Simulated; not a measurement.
# ZrGa2Se2: one candidate of a structure search, part 4 of 4

Aim: relax a trial structure of ZrGa2Se2 and see where it ends.

DFT PBE, scalar-relativistic, plane waves, PAW. The steps go on from the part before.

### 6 Variant: mixing.algorithm msr1, mixing.beta 0.1

Contents of input.yaml:

```yaml
crystal:
  lattice:
    - [2.6663356526, -3.329654162, 0.0]
    - [2.6663356526, 3.329654162, 0.0]
    - [0.0, 0.0, 9.1455850867]
  atoms:
    - { symbol: Zr, position: [0.0, 0.0, 0.5], spin: 1.13 }
    - { symbol: Ga, position: [0.0, 0.0, 0.808333392] }
    - { symbol: Ga, position: [0.0, 0.0, 0.191666608] }
    - { symbol: Se, position: [0.0, 0.5, 0.0] }
    - { symbol: Se, position: [0.5, 0.0, 0.0] }
basis:
  ecutwfc: 420
kpoints:
  mp_grid: { grid: [10, 10, 4] }
hamiltonian:
  xc: pbe
scf:
  occupations: { method: gaussian, width: 0.1 }
  mixing: { algorithm: msr1, beta: 0.1 }
output:
  forces: true
  eigenvalues: true
  stress: true
magnetization:
  spin_polarized: true
```

The run is started by

```console
$ dft run input.yaml --threads 1 --pin off --max-ram 2560MiB --backend cpu --events-out ev --progress --plain --runs-dir out
```

The program printed:

```text
Warning: RAYON_NUM_THREADS=1 ignored (pool sized by the plan → 1); use --threads N
Engine: dft, x86_64-unknown-linux-gnu
Pseudopotentials: kind: paw
Pseudopotential: Zr, paw, valence charge 12, recommended cutoff 420 eV (normal), Zr.paw
Pseudopotential: Ga, paw, valence charge 13, recommended cutoff 420 eV (normal), Ga.paw
Pseudopotential: Se, paw, valence charge 16, recommended cutoff 420 eV (normal), Se.paw
Functional definition: PBE
  parameter kappa = 0.804
  parameter beta = 0.06672455060314922
  exchange = pbe_x(kappa = kappa, mu = beta*pi^2/3)
  correlation = pbe_c(beta = beta)
Crystal: 5 atoms, lattice volume = 162.389 Å³
Basis set: ecut = 420 eV, 3133 PW (Γ), exchange–correlation on 60×60×128 points (8 copies of the dense FFT grid, shifted against one another)
Bands: 43, of which v1, the nominal top of the filled ones, is band 35 counted from 1 (34 counted from 0)
Symmetry: 8 space group operations
Space group: Cmmm (ITA 65), of the structure as read, at distance tolerance 5.5e-5 Å
Magnetic group: BNS 65.481 (UNI 579), of the structure as read, at distance tolerance 5.5e-5 Å
k-points: 93 of 400
Non-local potential: Zr, projectors of the file, l = 0: 3, l = 1: 2, l = 2: 2, l = 3: 2
Non-local potential: Ga, projectors of the file, l = 0: 2, l = 1: 2, l = 2: 3, l = 3: 1
Non-local potential: Se, projectors of the file, l = 0: 2, l = 1: 2, l = 2: 3, l = 3: 1
PAW form: soft (Blöchl's): semilocal exchange-correlation on the pseudo side does not see the compensation charge
PAW one-centre angular grid: Zr, 590 points (default); XC on 64 Gauss nodes
PAW one-centre angular grid: Ga, 590 points (default); XC on 64 Gauss nodes
PAW one-centre angular grid: Se, 590 points (default); XC on 64 Gauss nodes
Initial density: superposition of atomic densities (chi_scale 0.1, normalization cell, long waves 15 % of neutral atoms (reshape's long-wave potential 1.15 eV rms, cloud 2.95 Å wide))
Starting moments: Σ|m| = 1.13 μB on 1 of 5 sites
Initial wavefunctions: pseudopotential atomic-orbital guess
Functional: x = pbe(κ = 0.804, μ = 0.2195149727645171), c = pbe(β = 0.06672455060314922)
SCF iter   1: F=—  HF=-22699.459518 eV  |F-HF|=—  |Δ(HF+E_count)|=         —  Δρ=6.67e-2 (↑6.67e-2 ↓5.57e-2)  dr2=2.34e2  dr2_m=1.54e-1  M=1.679 μB ∫|m|=1.800 μB  β_m=0.10  ethr=3.10e-3  ⟨swp⟩=5.9  Hψ=30613  notcnv=0
Mixer restart at iter 1: flushing history
preconditioner: auto → Kerker (q_TF=auto, 2.371 Å⁻¹)  [metal: Δε(μ)=0.002 eV  Ē_g=11.152 eV  σ=0.100 eV  W_gap=0.01  n_scr=38 (ndim 8)  ℏωp=18.9 eV  f_vac=0.104  D(μ)=4.53/eV (n_scr^D=32)]
spin=Collinear: Kerker preconditioning applied to the charge; magnetization (m = ρ↑ − ρ↓) channel mixes plain (no charge-response kernel on spin).
SCF iter   2: F=—  HF=-22697.105641 eV  |F-HF|=—  |Δ(HF+E_count)|=    2.35e0  Δρ=5.94e-2 (↑5.94e-2 ↓4.89e-2)  dr2=1.92e2  dr2_m=1.31e-1  M=1.776 μB ∫|m|=1.881 μB  β_m=0.50  ethr=3.10e-3  ⟨swp⟩=2.1  Hψ=10444  notcnv=0  defer=358
SCF iter   3: F=—  HF=-22682.577008 eV  |F-HF|=—  |Δ(HF+E_count)|=    1.45e1  Δρ=2.40e-2 (↑2.40e-2 ↓1.78e-2)  dr2=3.02e0  dr2_m=1.01e-1  M=2.454 μB ∫|m|=2.456 μB  β_m=0.65  ethr=3.10e-3  ⟨swp⟩=4.2  Hψ=18908  notcnv=0  defer=363
SCF iter   4: F=—  HF=-22684.613007 eV  |F-HF|=—  |Δ(HF+E_count)|=    2.04e0  Δρ=9.60e-3 (↑9.60e-3 ↓6.59e-3)  dr2=7.78e-1  dr2_m=1.69e-2  M=2.492 μB ∫|m|=2.503 μB  β_m=0.82  ethr=3.10e-3  ⟨swp⟩=3.1  Hψ=15153  notcnv=0  defer=323
SCF iter   5: F=—  HF=-22684.922386 eV  |F-HF|=—  |Δ(HF+E_count)|=   3.09e-1  Δρ=3.27e-3 (↑3.11e-3 ↓3.27e-3)  dr2=1.81e-1  dr2_m=3.01e-3  M=2.661 μB ∫|m|=2.672 μB  β_m=0.78  ethr=1.11e-3  ⟨swp⟩=2.7  Hψ=17155  notcnv=0  defer=341
SCF iter   6: F=—  HF=-22684.857936 eV  |F-HF|=—  |Δ(HF+E_count)|=   6.45e-2  Δρ=3.20e-3 (↑3.20e-3 ↓1.95e-3)  dr2=1.91e-1  dr2_m=4.14e-3  M=2.780 μB ∫|m|=2.794 μB  β_m=0.80  ethr=2.58e-4  ⟨swp⟩=2.1  Hψ=15578  notcnv=0  defer=343
SCF iter   7: F=—  HF=-22684.872736 eV  |F-HF|=—  |Δ(HF+E_count)|=   1.48e-2  Δρ=1.53e-3 (↑1.53e-3 ↓1.03e-3)  dr2=3.96e-2  dr2_m=4.72e-4  M=2.882 μB ∫|m|=2.888 μB  β_m=0.82  ethr=2.58e-4  ⟨swp⟩=2.9  Hψ=12679  notcnv=0  defer=339
SCF iter   8: F=—  HF=-22684.875520 eV  |F-HF|=—  |Δ(HF+E_count)|=   2.78e-3  Δρ=7.92e-4 (↑7.46e-4 ↓7.92e-4)  dr2=5.90e-3  dr2_m=6.53e-5  M=2.898 μB ∫|m|=2.902 μB  β_m=0.73  ethr=5.65e-5  ⟨swp⟩=2.0  Hψ=12093  notcnv=0  defer=331
SCF iter   9: F=—  HF=-22684.875232 eV  |F-HF|=—  |Δ(HF+E_count)|=   2.88e-4  Δρ=4.91e-4 (↑4.91e-4 ↓3.20e-4)  dr2=8.04e-4  dr2_m=1.55e-4  M=2.897 μB ∫|m|=2.901 μB  β_m=0.86  ethr=8.43e-6  ⟨swp⟩=2.0  Hψ=12063  notcnv=0  defer=331
SCF iter  10: F=—  HF=-22684.876276 eV  |F-HF|=—  |Δ(HF+E_count)|=   1.04e-3  Δρ=1.36e-4 (↑1.36e-4 ↓1.03e-4)  dr2=8.34e-5  dr2_m=7.24e-6  M=2.875 μB ∫|m|=2.879 μB  β_m=0.93  ethr=1.15e-6  ⟨swp⟩=2.2  Hψ=13677  notcnv=0  defer=331
SCF iter  11: F=—  HF=-22684.876426 eV  |F-HF|=—  |Δ(HF+E_count)|=   1.50e-4  Δρ=5.41e-5 (↑5.31e-5 ↓5.41e-5)  dr2=1.69e-5  dr2_m=1.69e-6  M=2.867 μB ∫|m|=2.870 μB  β_m=0.97  ethr=1.19e-7  ⟨swp⟩=2.3  Hψ=12350  notcnv=0  defer=331
SCF iter  12: F=—  HF=-22684.876468 eV  |F-HF|=—  |Δ(HF+E_count)|=   4.15e-5  Δρ=3.23e-5 (↑3.23e-5 ↓2.26e-5)  dr2=4.43e-6  dr2_m=6.15e-7  M=2.859 μB ∫|m|=2.863 μB  β_m=0.98  ethr=2.42e-8  ⟨swp⟩=2.5  Hψ=12538  notcnv=0  defer=331
SCF iter  13: F=—  HF=-22684.876473 eV  |F-HF|=—  |Δ(HF+E_count)|=   5.71e-6  Δρ=8.34e-6 (↑7.79e-6 ↓8.34e-6)  dr2=8.73e-7  dr2_m=2.02e-8  M=2.855 μB ∫|m|=2.859 μB  β_m=0.99  ethr=6.32e-9  ⟨swp⟩=2.4  Hψ=13588  notcnv=0  defer=331
SCF iter  14: F=—  HF=-22684.876475 eV  |F-HF|=—  |Δ(HF+E_count)|=   1.09e-6  Δρ=5.94e-6 (↑5.94e-6 ↓3.83e-6)  dr2=5.76e-7  dr2_m=1.20e-8  M=2.855 μB ∫|m|=2.858 μB  β_m=0.85  ethr=1.25e-9  ⟨swp⟩=2.3  Hψ=14484  notcnv=0  defer=331
SCF iter  15: F=—  HF=-22684.876475 eV  |F-HF|=—  |Δ(HF+E_count)|=   4.18e-8  Δρ=2.14e-6 (↑2.14e-6 ↓1.56e-6)  dr2=1.92e-8  dr2_m=1.69e-9  M=2.855 μB ∫|m|=2.858 μB  β_m=0.93  ethr=8.22e-10  ⟨swp⟩=2.0  Hψ=14353  notcnv=0  defer=331
SCF iter  16: F=-22684.876475 eV  HF=-22684.876475 eV  |F-HF|=3.33e-9  |Δ(HF+E_count)|=   3.57e-8  Δρ=9.95e-7 (↑9.95e-7 ↓7.79e-7)  dr2=5.82e-9  dr2_m=5.86e-10  M=2.854 μB ∫|m|=2.858 μB  ethr=2.75e-11  ⟨swp⟩=9.2  Hψ=33872  notcnv=0
SCF 1 converged in 16 iterations: F = -22684.876475 eV  dr2 = 5.82e-9
SCF converged after 16 iterations
Magnetization: 2.8545 μB (36.4272 up, 33.5728 down)
Absolute magnetization: 2.8590 μB (∫|ρ↑−ρ↓|, with the PAW one-centre terms)
Spin contamination: 0.0338 ħ² per cell (⟨S²⟩ above its minimum at these occupations)
Per-site moments (μB) at R_I (Å): [(1.2003315106065509, 1.1632043245378152), (0.04079151947682705, 1.1388030233339859), (0.04079151947682699, 1.1388030233339856), (0.008736164938219932, 1.0998634566975), (0.008736164938219666, 1.0998634566975)]
Free energy (F): -22684.876475 eV
Harris-Foulkes:  -22684.876475 eV  (|F-HF|=3.33e-9)
Internal energy: -22684.853461 eV  (E = F + TS)
E sigma→0 (E₀):  -22684.864968 eV
Entropy (-TS):   -0.023013 eV (-4.603 meV/atom)
Fermi energy:    5.870832 eV
--- Per-component energies (eV) ---
  E_band       = -1230.650861
  E_kinetic    = 792.608761
  E_local      = -14060.466477  (includes V_loc(G=0)·N_el)
  E_nonlocal   = -264.257015
  E_hartree    = 6625.840331
  E_xc         = -504.385404
  E_vxc        = -497.330897  (∫ρ·V_xc dr)
  E_paw        = -10747.154651  (= ΣΔE_a)
  E_vpaw       = -452.882714  (= ΣTr[D̂ρ^β])
  E_aug_tail   = -0.001378  (compensation charges beyond the density's cutoff)
  E_ewald      = -4527.037629
  E_smearing   = -0.023013  (= −TS)
  E_closure    = 0.000000  (closes the sum)
  Σ components = -22684.876475   (vs F -22684.876475, Δ=0.00e0)
--- Forces (eV/Å), atoms counted from 1 ---
  atom   1  Zr    -0.00000000     0.00000000     0.00000000
  atom   2  Ga     0.00000000    -0.00000000     0.00215685
  atom   3  Ga    -0.00000000     0.00000000    -0.00215685
  atom   4  Se    -0.00000000     0.00000000     0.00000000
  atom   5  Se     0.00000000     0.00000000     0.00000000
  max |Σ_I F_I| component: 4.76e-30 eV/Å
--- Stress (GPa, compression-positive) ---
       -0.003585       0.000000       0.000000
        0.000000      -0.011182      -0.000000
        0.000000      -0.000000      -0.006312
  P = ⅓ Tr σ = -0.0070 GPa (-0.070 kbar)
--- Band table (eV; the first three rows and the last of 186) ---
  k-point 0 ↑: bands = ["-44.3162", "-42.4021", "-42.3560", "-42.3479", "-42.3459", "-42.3327", "-42.3304", "-42.2239", "-42.2233", "-42.2226", "-42.2199", "-22.4249", "-22.4055", "-22.2979", "-9.5808", "-9.2133", "-9.1939", "-9.1793", "-9.1711", "-9.1670", "-9.1579", "-9.1545", "-9.1423", "-9.1298", "-9.1069", "-5.2856", "-1.4859", "-0.2894", "0.4174", "2.2602", "3.8070", "4.2842", "4.3308", "4.7806", "5.2412", "5.3624", "5.8971", "6.0410", "6.7907", "8.5008", "8.7938", "8.8964", "9.1667"]
  k-point 1 ↑: bands = ["-44.3162", "-42.4021", "-42.3560", "-42.3479", "-42.3459", "-42.3327", "-42.3304", "-42.2239", "-42.2233", "-42.2226", "-42.2199", "-22.4249", "-22.4055", "-22.2979", "-9.5792", "-9.2133", "-9.1945", "-9.1793", "-9.1685", "-9.1677", "-9.1572", "-9.1548", "-9.1416", "-9.1359", "-9.1044", "-5.2856", "-1.5679", "-0.2902", "0.7118", "2.2554", "3.2015", "4.3248", "4.3516", "4.7630", "5.2643", "5.6624", "5.9849", "6.1368", "6.7908", "8.1165", "8.2999", "8.7004", "9.3787"]
  k-point 2 ↑: bands = ["-44.3162", "-42.4021", "-42.3560", "-42.3479", "-42.3459", "-42.3327", "-42.3304", "-42.2239", "-42.2233", "-42.2226", "-42.2199", "-22.4249", "-22.4055", "-22.2979", "-9.5775", "-9.2133", "-9.1952", "-9.1793", "-9.1683", "-9.1647", "-9.1566", "-9.1556", "-9.1421", "-9.1409", "-9.1026", "-5.2856", "-1.6388", "-0.2909", "1.0947", "2.2507", "2.6363", "4.3191", "4.3715", "4.7469", "5.2861", "5.8553", "6.0878", "6.2528", "6.7908", "7.8034", "7.9644", "8.7283", "9.3991"]
  k-point 92 ↓: bands = ["-43.4658", "-42.3998", "-42.3554", "-42.3455", "-42.3438", "-42.3304", "-42.3302", "-42.2222", "-42.2204", "-42.2199", "-42.2195", "-21.4144", "-21.3860", "-21.3464", "-9.4351", "-9.2069", "-9.1634", "-9.1566", "-9.1562", "-9.1533", "-9.1511", "-9.1480", "-9.1355", "-9.1288", "-8.1376", "-6.1471", "-2.8423", "0.0769", "0.7165", "1.4386", "3.0821", "3.7820", "5.9168", "6.0225", "6.3756", "6.5111", "6.6974", "7.8443", "8.5608", "9.0496", "9.2015", "9.2296", "9.5991"]
```

It took 2.1 min on 1 thread of Intel Xeon Platinum 8375C at 2.90GHz (Ice Lake), shared host; peak memory 1.1 GiB.

| run | ending | energy change | pressure (GPa) | gap (eV) | abs. moment (μB) | force (eV/Å) | cycles | time |
| --- | --- | --- | --- | --- | --- | --- | --- | --- |
| step 5 | converged | 0 | 0.0 | 0.00 | 2.86 | 0.00 | - | 11 min |
| variant | converged | 0.0 meV/atom | 0.0 | 0.00 | 2.86 | 0.00 | 16 | 2.1 min |

Same state: the changed mixing leaves the energy within 0.5 meV/atom.

### 7 Summary of results

This closing draws on all 4 parts. Changes of volume or cell count from the first structure of part 1.

```
                              quantity                                                                      value
symmetry at the end (tolerance 0.05 Å)                                                  space group Cmmm (No. 65)
                     conventional cell  a = 5.333 Å, b = 6.659 Å, c = 9.146 Å, α = 90.00°, β = 90.00°, γ = 90.00°
                                volume                                                              32.48 Å³/atom
              energy over the elements                                                              +0.63 eV/atom
                       gap on the mesh                                                               none (metal)
                          total moment                                                               2.85 μB/cell
```

What this shows: The space group Cmmm (No. 65) is kept, and the volume per atom grows by 20.8 % from the first guess. The formation energy is positive, so the separate elements lie lower. No finished test with a distortion of lower symmetry is shown, so the end may be a saddle point. Other magnetic orders were not searched.
